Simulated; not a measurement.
# CsCl3: a trial structure relaxed

Where does CsCl3 go from the start given, ReO3 type (Pm-3m, No. 221)?

Method: DFT r2SCAN, scalar-relativistic, plane waves, PAW.

## 1. The starting structure

Symmetry: Pm-3m, No. 221, cubic system. Conventional cell: a = 5.378 Å, b = 5.378 Å, c = 5.378 Å, α = 90.00°, β = 90.00°, γ = 90.00°. Around Cs (site symmetry m-3m) lie 6 Cl at 2.69 Å. Cl (site symmetry 4/mmm) is surrounded by 2 Cs at 2.69 Å.

Coordinates:

```cif
data_structure
_symmetry_space_group_name_H-M 'P 1'
_symmetry_Int_Tables_number 1
_cell_length_a 5.3782
_cell_length_b 5.3782
_cell_length_c 5.3782
_cell_angle_alpha 90.000
_cell_angle_beta 90.000
_cell_angle_gamma 90.000
_cell_volume 155.57
loop_
_atom_site_label
_atom_site_type_symbol
_atom_site_fract_x
_atom_site_fract_y
_atom_site_fract_z
_atom_site_occupancy
Cs1 Cs 0.00000 0.00000 0.00000 1
Cl1 Cl 0.50000 0.00000 0.00000 1
Cl2 Cl 0.00000 0.50000 0.00000 1
Cl3 Cl 0.00000 0.00000 0.50000 1
```

## 2. Quick check of gap, pressure and forces

The input, input.yaml:

```yaml
crystal:
  lattice:
    - [5.3782044082, 0.0, 0.0]
    - [0.0, 5.3782044082, 0.0]
    - [0.0, 0.0, 5.3782044082]
  atoms:
    - { symbol: Cs, position: [0.0, 0.0, 0.0] }
    - { symbol: Cl, position: [0.5, 0.0, 0.0] }
    - { symbol: Cl, position: [0.0, 0.5, 0.0] }
    - { symbol: Cl, position: [0.0, 0.0, 0.5] }
basis:
  ecutwfc: 500
kpoints:
  mp_grid: { grid: [4, 4, 4] }
hamiltonian:
  xc: r2scan
scf:
  occupations: { method: gaussian, width: 0.1 }
  lower_state_search: "off"
output:
  forces: true
  stress: true
  eigenvalues: true
```

The run is started by

```sh
$ dft run input.yaml --threads 1 --pin off --max-ram 2560MiB --backend cpu --events-out ev --progress --plain --runs-dir out
```

Standard output, cut to the lines that bear on the results:

```text
[...]
SCF converged after 7 iterations
Free energy (F): -8936.680866 eV
[...]
E sigma→0 (E₀):  -8936.667310 eV
Entropy (-TS):   -0.027111 eV (-6.778 meV/atom)
Fermi energy:    -0.824934 eV
[...]
--- Forces (eV/Å), atoms counted from 1 ---
  atom   1  Cs    -0.00000000     0.00000000     0.00000000
  atom   2  Cl    -0.00000000    -0.00000000    -0.00000000
  atom   3  Cl     0.00000000     0.00000000    -0.00000000
  atom   4  Cl     0.00000000    -0.00000000     0.00000000
[...]
--- Stress (GPa, compression-positive) ---
        6.161193       0.000000       0.000000
        0.000000       6.161193       0.000000
        0.000000       0.000000       6.161193
  P = ⅓ Tr σ = 6.1612 GPa (61.612 kbar)
--- Band table (eV; the first three rows and the last of 10) ---
  k-point 0: bands = ["-21.0152", "-14.4439", "-14.4439", "-14.0022", "-8.5994", "-8.5994", "-8.5994", "-1.6061", "-1.6061", "-1.6061", "-1.5236", "-1.5236", "-1.5236", "0.4788", "0.4788", "0.4788", "6.1922", "6.4908", "6.4908"]
[...]
```

Run time: 7.3 s. Hardware: 1 thread of Arm Neoverse V2, shared host; peak memory 0.63 GiB.

From the probe: pressure 6.2 GPa, largest force 0.00 eV/Å, gap on this mesh none (metal). Stress or forces are large, so a loose relaxation on a coarse mesh comes first.

## 3. Coarse relaxation

input.yaml: that of step 2 with these lines changed.

```diff
@@ -23 +23,6 @@
   eigenvalues: true
+relax:
+  adjacent_minimum: "off"
+  f_tol: 0.04
+  max_steps: 70
+  cell: { stress_tol: 0.4 }
```

The run is started by

```sh
$ dft run input.yaml --threads 1 --pin off --max-ram 2560MiB --backend cpu --events-out ev --progress --plain --runs-dir out
```

Standard output:

```text
Warning: RAYON_NUM_THREADS=1 ignored (pool sized by the plan → 1); use --threads N
Engine: dft, aarch64-unknown-linux-gnu
Pseudopotentials: kind: paw
Pseudopotential: Cs, paw, valence charge 9, recommended cutoff 500 eV (meta_gga), Cs.paw
Pseudopotential: Cl, paw, valence charge 7, recommended cutoff 500 eV (meta_gga), Cl.paw
Functional definition: r2SCAN
  parameter k0 = 0.174
  parameter k1 = 0.065
  parameter a1 = 4.9479
  exchange = r2scan_x(k0 = k0, k1 = k1, a1 = a1)
  correlation = r2scan_c
Crystal: 4 atoms, lattice volume = 155.565 Å³
Basis set: ecut = 500 eV, 3911 PW (Γ), exchange–correlation on 160×160×160 points (64 copies of the dense FFT grid, shifted against one another)
Bands: 19, of which v1, the nominal top of the filled ones, is band 15 counted from 1 (14 counted from 0)
Symmetry: 48 space group operations
Space group: Pm-3m (ITA 221), of the structure as read, at distance tolerance 5.4e-5 Å
k-points: 10 of 64
Non-local potential: Cs, projectors of the file, l = 0: 3, l = 1: 2, l = 2: 2, l = 3: 2
Non-local potential: Cl, projectors of the file, l = 0: 2, l = 1: 2, l = 2: 2
PAW form: soft (Blöchl's): semilocal exchange-correlation on the pseudo side does not see the compensation charge
PAW frozen core: Cs, regenerated for the run's functional (the file was generated under x = pbe(κ = 0.804, μ = 0.2195149727645171), c = pbe(β = 0.06672455060314922))
PAW frozen core: Cl, regenerated for the run's functional (the file was generated under x = pbe(κ = 0.804, μ = 0.2195149727645171), c = pbe(β = 0.06672455060314922))
PAW one-centre angular grid: Cs, 302 points (default); XC on 160 Gauss nodes
PAW one-centre angular grid: Cl, 302 points (default); XC on 160 Gauss nodes
Initial density: superposition of atomic densities (neutral atoms: chi_scale 0, normalization atom), corrected by the library's trained network
Initial wavefunctions: pseudopotential atomic-orbital guess
Functional: x = r2scan, c = r2scan; τ floored in thin density (d = 2e-4 eV/Å³)
SCF iter   1: F=-8936.639878 eV  HF=-8936.654947 eV  |F-HF|=1.51e-2  |Δ(HF+E_count)|=         —  Δρ=5.85e-3  dr2=9.45e-2  dr2_τ=1.33e-2  ethr=1.77e-3  ⟨swp⟩=10.2  Hψ=1276  notcnv=0
preconditioner: auto → LDOS  [metal: Δε(μ)=0.102 eV  Ē_g=11.767 eV  σ=0.100 eV  W_gap=0.49  n_scr=26 (ndim 8)  ℏωp=15.8 eV  f_vac=0.274  D(μ)=5.27/eV (n_scr^D=32)  β→1.0]
SCF iter   2: F=-8936.666314 eV  HF=-8936.691264 eV  |F-HF|=2.49e-2  |Δ(HF+E_count)|=   3.63e-2  Δρ=3.15e-3  dr2=3.10e-2  dr2_τ=2.27e-4  ethr=3.15e-4  ⟨swp⟩=2.1  Hψ=471  notcnv=0  defer=4
SCF iter   3: F=-8936.672881 eV  HF=-8936.687063 eV  |F-HF|=1.42e-2  |Δ(HF+E_count)|=   4.20e-3  Δρ=2.26e-3  dr2=1.65e-2  dr2_τ=9.80e-5  ethr=1.03e-4  ⟨swp⟩=2.0  Hψ=236  notcnv=0  defer=4
SCF iter   4: F=-8936.680650 eV  HF=-8936.680839 eV  |F-HF|=1.89e-4  |Δ(HF+E_count)|=   6.22e-3  Δρ=4.68e-4  dr2=4.91e-4  dr2_τ=7.63e-6  ethr=5.49e-5  ⟨swp⟩=2.0  Hψ=361  notcnv=0  defer=4
SCF iter   5: F=-8936.680852 eV  HF=-8936.680843 eV  |F-HF|=9.50e-6  |Δ(HF+E_count)|=   3.90e-6  Δρ=1.42e-4  dr2=1.88e-5  dr2_τ=2.86e-6  ethr=1.64e-6  ⟨swp⟩=2.1  Hψ=388  notcnv=0  defer=4
SCF iter   6: F=-8936.680865 eV  HF=-8936.680865 eV  |F-HF|=7.78e-8  |Δ(HF+E_count)|=   2.29e-5  Δρ=1.95e-5  dr2=8.08e-7  dr2_τ=5.45e-8  ethr=6.27e-8  ⟨swp⟩=2.0  Hψ=334  notcnv=0  defer=4
SCF iter   7: F=-8936.680866 eV  HF=-8936.680866 eV  |F-HF|=7.49e-9  |Δ(HF+E_count)|=   3.69e-7  Δρ=3.11e-6  dr2=1.48e-8  dr2_τ=1.37e-9  ethr=3.33e-10  ⟨swp⟩=8.4  Hψ=1118  notcnv=0
SCF 1 converged in 7 iterations: F = -8936.680866 eV  dr2 = 1.48e-8
relax step   1: F+E_penalty+E_count = -8936.68086580 eV  Δ(F+E_penalty+E_count) = +0.000e0 eV  max|allowed force component| = 2.626e-29 eV/Å  Δτ_max = 0.0000 Å  P = +6.161 GPa  Ω = 155.565 Å³  (7 SCF iters, dr2 threshold 1.00e-7 eV, accepted)
Crystal: 4 atoms, lattice volume = 179.444 Å³
Basis set: ecut = 500 eV, 4553 PW (Γ), exchange–correlation on 160×160×160 points (64 copies of the dense FFT grid, shifted against one another)
Initial density: handed on by an earlier stage of this run
Initial wavefunctions: those handed on with the density
iter 1 solved again at ethr=3.32e-4 eV; its pass at ethr=3.10e-3 eV (dr2=9.95e-2 eV) is discarded
SCF iter   1: F=-8937.273523 eV  HF=-8936.744861 eV  |F-HF|=5.29e-1  |Δ(HF+E_count)|=         —  Δρ=7.42e-3  dr2=9.92e-2  dr2_τ=1.22e-1  ethr=3.32e-4  ⟨swp⟩=1.0  Hψ=1463  notcnv=0
preconditioner: auto → LDOS  [insulator: Δε(μ)=0.121 eV  Ē_g=11.218 eV  σ=0.100 eV  W_gap=0.59  n_scr=26 (ndim 8)  ℏωp=14.7 eV  f_vac=0.320  D(μ)=7.95/eV (n_scr^D=80)  ε∞_Penn≈2.7  β→1.0]
SCF iter   2: F=-8937.323847 eV  HF=-8937.331404 eV  |F-HF|=7.56e-3  |Δ(HF+E_count)|=   5.87e-1  Δρ=3.48e-3  dr2=1.84e-2  dr2_τ=5.47e-4  ethr=3.31e-4  ⟨swp⟩=3.0  Hψ=433  notcnv=0
SCF iter   3: F=-8937.324857 eV  HF=-8937.329227 eV  |F-HF|=4.37e-3  |Δ(HF+E_count)|=   2.18e-3  Δρ=1.37e-3  dr2=6.70e-3  dr2_τ=5.77e-5  ethr=6.15e-5  ⟨swp⟩=2.0  Hψ=442  notcnv=0
SCF iter   4: F=-8937.328028 eV  HF=-8937.328153 eV  |F-HF|=1.25e-4  |Δ(HF+E_count)|=   1.07e-3  Δρ=7.06e-4  dr2=5.67e-4  dr2_τ=6.03e-5  ethr=2.23e-5  ⟨swp⟩=2.3  Hψ=360  notcnv=0
SCF iter   5: F=-8937.328133 eV  HF=-8937.328143 eV  |F-HF|=9.20e-6  |Δ(HF+E_count)|=   1.04e-5  Δρ=1.83e-4  dr2=5.57e-5  dr2_τ=1.43e-6  ethr=1.89e-6  ⟨swp⟩=2.0  Hψ=316  notcnv=0
SCF iter   6: F=-8937.328159 eV  HF=-8937.328163 eV  |F-HF|=3.77e-6  |Δ(HF+E_count)|=   2.02e-5  Δρ=4.31e-5  dr2=6.22e-6  dr2_τ=1.19e-7  ethr=1.86e-7  ⟨swp⟩=2.5  Hψ=336  notcnv=0
SCF iter   7: F=-8937.328161 eV  HF=-8937.328161 eV  |F-HF|=3.69e-9  |Δ(HF+E_count)|=   1.29e-6  Δρ=4.38e-6  dr2=6.87e-8  dr2_τ=4.89e-9  ethr=1.33e-9  ⟨swp⟩=5.9  Hψ=1192  notcnv=0
SCF 2 converged in 7 iterations: F = -8937.328161 eV  dr2 = 6.87e-8
relax step   2: F+E_penalty+E_count = -8937.32816143 eV  Δ(F+E_penalty+E_count) = -6.473e-1 eV  max|allowed force component| = 1.183e-30 eV/Å  Δτ_max = 0.0000 Å  P = +3.082 GPa  Ω = 179.444 Å³  energy of the carried Pulay correction = -9.117e-4 eV  (7 SCF iters, dr2 threshold 4.00e-7 eV, accepted)
Crystal: 4 atoms, lattice volume = 205.648 Å³
Basis set: ecut = 500 eV, 5185 PW (Γ), exchange–correlation on 160×160×160 points (64 copies of the dense FFT grid, shifted against one another)
iter 1 solved again at ethr=3.26e-5 eV; its pass at ethr=3.10e-3 eV (dr2=9.79e-3 eV) is discarded
SCF iter   1: F=-8937.652977 eV  HF=-8937.079197 eV  |F-HF|=5.74e-1  |Δ(HF+E_count)|=         —  Δρ=2.42e-3  dr2=1.01e-2  dr2_τ=9.79e-2  ethr=3.26e-5  ⟨swp⟩=1.7  Hψ=1466  notcnv=0
preconditioner: auto → LDOS  [metal: Δε(μ)=0.088 eV  Ē_g=10.997 eV  σ=0.100 eV  W_gap=0.44  n_scr=26 (ndim 8)  ℏωp=13.7 eV  f_vac=0.357  D(μ)=8.69/eV (n_scr^D=80)  β→1.0]
SCF iter   2: F=-8937.668429 eV  HF=-8937.670633 eV  |F-HF|=2.20e-3  |Δ(HF+E_count)|=   5.91e-1  Δρ=1.28e-3  dr2=4.87e-3  dr2_τ=2.54e-4  ethr=3.26e-5  ⟨swp⟩=3.0  Hψ=450  notcnv=0
SCF iter   3: F=-8937.669280 eV  HF=-8937.669459 eV  |F-HF|=1.79e-4  |Δ(HF+E_count)|=   1.17e-3  Δρ=6.18e-4  dr2=1.26e-3  dr2_τ=1.51e-5  ethr=1.62e-5  ⟨swp⟩=2.1  Hψ=375  notcnv=0
SCF iter   4: F=-8937.669601 eV  HF=-8937.669538 eV  |F-HF|=6.33e-5  |Δ(HF+E_count)|=   7.91e-5  Δρ=1.73e-4  dr2=3.26e-5  dr2_τ=1.86e-5  ethr=4.19e-6  ⟨swp⟩=2.0  Hψ=370  notcnv=0
SCF iter   5: F=-8937.669620 eV  HF=-8937.669618 eV  |F-HF|=2.45e-6  |Δ(HF+E_count)|=   8.02e-5  Δρ=3.68e-5  dr2=3.38e-6  dr2_τ=3.23e-7  ethr=1.09e-7  ⟨swp⟩=2.0  Hψ=340  notcnv=0
SCF iter   6: F=-8937.669622 eV  HF=-8937.669621 eV  |F-HF|=2.31e-7  |Δ(HF+E_count)|=   3.61e-6  Δρ=6.24e-6  dr2=9.87e-8  dr2_τ=5.05e-9  ethr=1.33e-9  ⟨swp⟩=5.8  Hψ=1134  notcnv=0
SCF 3 converged in 6 iterations: F = -8937.669622 eV  dr2 = 9.87e-8
relax step   3: F+E_penalty+E_count = -8937.66962171 eV  Δ(F+E_penalty+E_count) = -3.415e-1 eV  max|allowed force component| = 2.679e-30 eV/Å  Δτ_max = 0.0000 Å  P = +1.195 GPa  Ω = 205.648 Å³  energy of the carried Pulay correction = -1.705e-3 eV  (6 SCF iters, dr2 threshold 4.00e-7 eV, accepted)
Crystal: 4 atoms, lattice volume = 226.547 Å³
Basis set: ecut = 500 eV, 5743 PW (Γ), exchange–correlation on 160×160×160 points (64 copies of the dense FFT grid, shifted against one another)
iter 1 solved again at ethr=2.26e-5 eV; its pass at ethr=3.10e-3 eV (dr2=6.78e-3 eV) is discarded
SCF iter   1: F=-8937.750465 eV  HF=-8937.437878 eV  |F-HF|=3.13e-1  |Δ(HF+E_count)|=         —  Δρ=1.52e-3  dr2=7.84e-3  dr2_τ=4.52e-2  ethr=2.26e-5  ⟨swp⟩=1.6  Hψ=1430  notcnv=0
preconditioner: auto → LDOS  [metal: Δε(μ)=0.070 eV  Ē_g=10.869 eV  σ=0.100 eV  W_gap=0.34  n_scr=26 (ndim 8)  ℏωp=13.1 eV  f_vac=0.378  D(μ)=9.58/eV (n_scr^D=80)  β→1.0]
SCF iter   2: F=-8937.761114 eV  HF=-8937.760961 eV  |F-HF|=1.53e-4  |Δ(HF+E_count)|=   3.23e-1  Δρ=5.47e-4  dr2=8.63e-4  dr2_τ=1.36e-4  ethr=2.26e-5  ⟨swp⟩=3.0  Hψ=450  notcnv=0
SCF iter   3: F=-8937.761320 eV  HF=-8937.761254 eV  |F-HF|=6.55e-5  |Δ(HF+E_count)|=   2.93e-4  Δρ=2.18e-4  dr2=1.53e-4  dr2_τ=3.92e-6  ethr=2.88e-6  ⟨swp⟩=2.5  Hψ=363  notcnv=0
SCF iter   4: F=-8937.761355 eV  HF=-8937.761352 eV  |F-HF|=3.45e-6  |Δ(HF+E_count)|=   9.74e-5  Δρ=7.81e-5  dr2=2.37e-5  dr2_τ=5.08e-7  ethr=5.11e-7  ⟨swp⟩=2.6  Hψ=339  notcnv=0
SCF iter   5: F=-8937.761362 eV  HF=-8937.761361 eV  |F-HF|=3.34e-7  |Δ(HF+E_count)|=   9.57e-6  Δρ=1.09e-5  dr2=3.54e-7  dr2_τ=1.53e-8  ethr=1.33e-9  ⟨swp⟩=6.5  Hψ=1260  notcnv=0
SCF 4 converged in 5 iterations: F = -8937.761362 eV  dr2 = 3.54e-7
relax step   4: F+E_penalty+E_count = -8937.76136156 eV  Δ(F+E_penalty+E_count) = -9.174e-2 eV  max|allowed force component| = 3.061e-31 eV/Å  Δτ_max = 0.0000 Å  P = +0.323 GPa  Ω = 226.547 Å³  energy of the carried Pulay correction = -2.225e-3 eV  (5 SCF iters, dr2 threshold 4.00e-7 eV, accepted)
Basis set: ecut = 500 eV, 5743 PW (Γ), exchange–correlation on 180×180×180 points (64 copies of the dense FFT grid, shifted against one another)
Initial wavefunctions: pseudopotential atomic-orbital guess (no wavefunctions were taken with the density)
iter 1 solved again at ethr=2.34e-7 eV; its pass at ethr=3.10e-3 eV (dr2=7.03e-5 eV) is discarded
SCF iter   1: F=-8937.763601 eV  HF=-8937.760908 eV  |F-HF|=2.69e-3  |Δ(HF+E_count)|=         —  Δρ=2.02e-4  dr2=8.19e-6  dr2_τ=1.96e-5  ethr=2.34e-7  ⟨swp⟩=3.0  Hψ=1780  notcnv=0
preconditioner: auto → LDOS  [metal: Δε(μ)=0.071 eV  Ē_g=10.982 eV  σ=0.100 eV  W_gap=0.35  n_scr=26 (ndim 8)  ℏωp=13.1 eV  f_vac=0.368  D(μ)=9.71/eV (n_scr^D=80)  β→1.0]
SCF iter   2: F=-8937.763614 eV  HF=-8937.763613 eV  |F-HF|=8.15e-7  |Δ(HF+E_count)|=   2.70e-3  Δρ=1.13e-5  dr2=2.65e-7  dr2_τ=2.75e-8  ethr=2.73e-8  ⟨swp⟩=2.0  Hψ=398  notcnv=0
SCF iter   3: F=-8937.763580 eV  HF=-8937.763580 eV  |F-HF|=1.16e-8  |Δ(HF+E_count)|=   3.32e-5  Δρ=3.30e-6  dr2=3.88e-8  dr2_τ=1.08e-9  ethr=8.84e-10  ⟨swp⟩=2.0  Hψ=331  notcnv=0
SCF iter   4: F=-8937.763580 eV  HF=-8937.763580 eV  |F-HF|=1.61e-9  |Δ(HF+E_count)|=   1.86e-8  Δρ=1.03e-6  dr2=4.27e-9  dr2_τ=1.04e-10  ethr=1.29e-10  ⟨swp⟩=2.0  Hψ=289  notcnv=0
SCF iter   5: F=-8937.763580 eV  HF=-8937.763580 eV  |F-HF|=1.98e-10  |Δ(HF+E_count)|=   2.76e-9  Δρ=2.65e-7  dr2=1.44e-10  dr2_τ=1.28e-11  ethr=8.53e-12  ⟨swp⟩=7.2  Hψ=984  notcnv=0
SCF 5 converged in 5 iterations: F = -8937.763580 eV  dr2 = 1.44e-10
relax step   5: F+E_penalty+E_count = -8937.76357974 eV  Δ(F+E_penalty+E_count) = -2.218e-3 eV  max|allowed force component| = 1.722e-30 eV/Å  Δτ_max = 0.0000 Å  P = +0.326 GPa  Ω = 226.547 Å³  stress off target by 3.26e-1 GPa  SCF on the basis re-selected at this cell (its energy is not comparable with the rows above)  (5 SCF iters)
basis re-selected at this cell: Δ(F+E_penalty+E_count) = -2.218e-3 eV, ΔP = +0.003 GPa vs the last step (what re-selecting the basis moved, of the pressure what is left beyond the Pulay correction that the steps carried, after the strain that the cell walked since its last selection, with what the two solves' SCF thresholds leave and, on support functions, any second-order correction that the steps lacked; it is no measure of the basis error at this ecutwfc). The dense FFT grid was sized anew with the basis: this SCF ran on 45×45×45 points, the steps before it on 40×40×40, so part of this shift can come from that change (see relax.cell in the input reference). This SCF's stress stands 3.26e-1 GPa from its target on what of the cell is left free (relax.cell.stress_tol is 4.00e-1 GPa) and its largest allowed force component is 1.72e-30 eV/Å (relax.f_tol is 4.00e-2 eV/Å): within both
SCF converged after 5 iterations
Free energy (F): -8937.763580 eV
Harris-Foulkes:  -8937.763580 eV  (|F-HF|=1.98e-10)
Internal energy: -8937.715020 eV  (E = F + TS)
E sigma→0 (E₀):  -8937.739300 eV
Entropy (-TS):   -0.048560 eV (-12.140 meV/atom)
Fermi energy:    -3.366784 eV
--- Per-component energies (eV) ---
  E_band       = -258.547865
  E_kinetic    = 620.248347
  E_local      = -1720.914924  (includes V_loc(G=0)·N_el)
  E_nonlocal   = 114.861082
  E_hartree    = 620.074364
  E_xc         = -470.385610
  E_vxc        = -537.325863  (∫ρ·V_xc dr)
  E_paw        = -7092.116001  (= ΣΔE_a)
  E_vpaw       = -4.834320  (= ΣTr[D̂ρ^β])
  E_aug_tail   = 0.000107  (compensation charges beyond the density's cutoff)
  E_vtau       = 29.268662  (kinetic-family band-sum trace: ∫τ·v_τ [+ j·A + Jᵃ·Aᵃ] dr)
  E_ewald      = -1009.123044
  E_core_change = -0.359341  (= ΣΔE_core)
  E_smearing   = -0.048560  (= −TS)
  E_closure    = 0.000000  (closes the sum)
  Σ components = -8937.763580   (vs F -8937.763580, Δ=0.00e0)
--- Forces (eV/Å), atoms counted from 1 ---
  atom   1  Cs    -0.00000000     0.00000000    -0.00000000
  atom   2  Cl     0.00000000    -0.00000000     0.00000000
  atom   3  Cl     0.00000000     0.00000000     0.00000000
  atom   4  Cl     0.00000000    -0.00000000     0.00000000
  max |Σ_I F_I| component: 2.58e-30 eV/Å
--- Stress (GPa, compression-positive) ---
        0.325954       0.000000      -0.000000
        0.000000       0.325954      -0.000000
       -0.000000      -0.000000       0.325954
  P = ⅓ Tr σ = 0.3260 GPa (3.260 kbar)
--- Band table (eV; the first three rows and the last of 10) ---
  k-point 0: bands = ["-22.5780", "-16.3357", "-16.3357", "-16.2865", "-9.4999", "-9.4999", "-9.4999", "-3.6272", "-3.6272", "-3.6272", "-3.5822", "-3.5822", "-3.5822", "-3.1830", "-3.1830", "-3.1830", "3.9156", "4.8768", "4.8768"]
  k-point 1: bands = ["-22.5720", "-16.3847", "-16.3355", "-16.2994", "-9.4943", "-9.4943", "-9.1660", "-3.8368", "-3.6525", "-3.6525", "-3.6266", "-3.5987", "-3.5987", "-3.5941", "-3.1838", "-3.1838", "4.2903", "4.9186", "5.2283"]
  k-point 2: bands = ["-22.5660", "-16.4414", "-16.3353", "-16.3024", "-9.4886", "-9.4886", "-8.7715", "-4.4811", "-3.6896", "-3.6896", "-3.6533", "-3.6059", "-3.6029", "-3.6029", "-3.1843", "-3.1843", "4.9627", "5.1930", "5.2318"]
  k-point 9: bands = ["-22.5420", "-16.4402", "-16.4402", "-16.4402", "-8.7457", "-8.7457", "-8.7457", "-4.4918", "-4.4918", "-4.4455", "-4.0197", "-4.0197", "-4.0197", "-3.3609", "-3.3609", "-3.3609", "5.6921", "6.5955", "6.5955"]
--- Relaxed structure (4 steps of the walk, 4 accepted, 1 SCFs on fresh bases) ---
  F+E_penalty+E_count = -8937.76357974 eV   max|allowed force component| = 1.722e-30 eV/Å   (the final SCF, on the basis selected at the relaxed cell)
  cell:  # Å, volume = 226.5473 Å³
    - [6.096111929449314, 3.866906216464997e-34, -3.59506922952284e-33]
    - [3.0488875343567725e-33, 6.096111929449314, -5.135813185032629e-34]
    - [-3.59506922952284e-33, -5.135813185032629e-34, 6.096111929449314]
  atoms:
    - { symbol: Cs, position: [1.0683288630674229e-33, 1.969544831353052e-34, 2.9244756586756627e-34] }
    - { symbol: Cl, position: [0.5, 8.654060622610957e-34, 7.758812971993843e-35] }
    - { symbol: Cl, position: [-6.744198967964694e-34, 0.5, 1.0146140040303123e-34] }
    - { symbol: Cl, position: [-6.982931674795922e-34, 1.7308121245221304e-34, 0.5] }
```

Run time: 39 s. Hardware: 1 thread of Arm Neoverse V2, shared host; peak memory 0.81 GiB.

The steps of the relaxation:

| step | energy from step 1 (eV/cell) | largest force component (eV/Å) | pressure (GPa) | volume (Å³) |
| --- | --- | --- | --- | --- |
| 1 | 0.0000 | 0.0000 | 6.16 | 155.56 |
| 2 | -0.6473 | 0.0000 | 3.08 | 179.44 |
| 3 | -0.9888 | 0.0000 | 1.20 | 205.65 |
| 4 | -1.0805 | 0.0000 | 0.32 | 226.55 |
| 5 | -1.0827 | 0.0000 | 0.33 | 226.55 |

Step 1 is the start. Step 5 repeats the geometry before it on a plane-wave basis chosen anew for that cell, so its energy need not be comparable with the rows above.

|  | before | after | change |
| --- | --- | --- | --- |
| a (Å) | 5.378 | 6.096 | +13.3 % |
| b (Å) | 5.378 | 6.096 | +13.3 % |
| c (Å) | 5.378 | 6.096 | +13.3 % |
| volume (Å³/atom) | 38.89 | 56.64 | +45.6 % |
| shortest distance (Å) | 2.689 | 3.048 | +13.3 % |
| space group (0.01 Å) | Pm-3m | Pm-3m | same |

Forces and stress were held to the start's 48 operations: a distortion of lower symmetry was not tested.

(Continued in part 2 of 3.)
